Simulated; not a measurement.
Task: energies of removing a hydrogen of C2H6GeS, SMILES C[CH2][Ge][SH], with the Python package of the program (0.2.0). Give the script and its output. Level of theory (for the species named): B3LYP, 6-31G* basis, multiplicity 1.

```yaml
atoms:
  - { symbol: C, position_ang: [-0.9183, 0.4977, 0.0060] }
  - { symbol: C, position_ang: [-0.3861, -0.7296, 0.5957] }
  - { symbol: Ge, position_ang: [1.5148, -0.5564, 0.8093] }
  - { symbol: S, position_ang: [2.6045, -0.3257, -1.1603] }
  - { symbol: H, position_ang: [-2.0664, 0.4306, -0.1139] }
  - { symbol: H, position_ang: [-0.7436, 1.4304, 0.6435] }
  - { symbol: H, position_ang: [-0.5166, 0.7209, -1.0130] }
  - { symbol: H, position_ang: [-0.8065, -0.8972, 1.5817] }
  - { symbol: H, position_ang: [-0.5915, -1.5727, -0.0266] }
  - { symbol: H, position_ang: [1.9927, 0.9508, -1.3195] }
```

Script `bde_c2h6ges.py`:
```python
import dft as az
from ase import Atoms


def energy_of(molecule, charge=0, unpaired=0):
    calc = (
        molecule.calculation()
        .basis(gaussian="6-31G*")
        .functional("B3LYP")
    )
    if charge:
        calc = calc.charge(charge)
    if unpaired:
        calc = calc.spin("collinear", total=unpaired)
    report = calc.run(threads=1, backend="cpu").report
    if report["published_state_doubts"]:
        print("  doubts:", report["published_state_doubts"])
    return report["free_energy_ev"]

def without(molecule, index):
    rest = az.Crystal.molecule()
    for i, site in enumerate(molecule.cartesian_sites):
        if i != index:
            rest = rest.atom(site.symbol, site.position_ang)
    return rest

atoms = Atoms(["C", "C", "Ge", "S", "H", "H", "H", "H", "H", "H"], positions=[
    [-0.9183, 0.4977, 0.006],
    [-0.3861, -0.7296, 0.5957],
    [1.5148, -0.5564, 0.8093],
    [2.6045, -0.3257, -1.1603],
    [-2.0664, 0.4306, -0.1139],
    [-0.7436, 1.4304, 0.6435],
    [-0.5166, 0.7209, -1.013],
    [-0.8065, -0.8972, 1.5817],
    [-0.5915, -1.5727, -0.0266],
    [1.9927, 0.9508, -1.3195],
])
molecule = az.Crystal.molecule_from_ase(atoms)

whole = energy_of(molecule, 0)
hydrogen = energy_of(az.Crystal.molecule().atom("H", (0, 0, 0)), 0, 1)
print(f"E(molecule) = {whole:.5f} eV, E(H) = {hydrogen:.5f} eV")
for index in [6, 8, 9]:
    radical = energy_of(without(molecule, index), 0, 1)
    print(f"H{index}: homolysis {96.485332 * (radical + hydrogen - whole):.1f} kJ/mol")
```

```console
$ python bde_c2h6ges.py
E(molecule) = -69518.55636 eV, E(H) = -13.61312 eV
H6: homolysis 471.3 kJ/mol
H8: homolysis 413.0 kJ/mol
H9: homolysis 257.2 kJ/mol
```

Reading the output:
- Total energies depend on the basis set; only differences at equal settings carry meaning.
- The geometry is a force-field or estimated start, not a minimum of this method, and the basis set is short of its limit. All parts are taken at fixed geometry, without zero-point energy.
- The expectation value of S² is noticeably off S(S+1) in at least one run, so that state is spin-contaminated.
- b3lyp holds the VWN-RPA fit, as in Gaussian; the form of ORCA and Turbomole is b3lyp5.
- Hardware and time: 62 s on 1 thread of Arm Neoverse N1, on a shared host, peak memory 0.37 GiB.
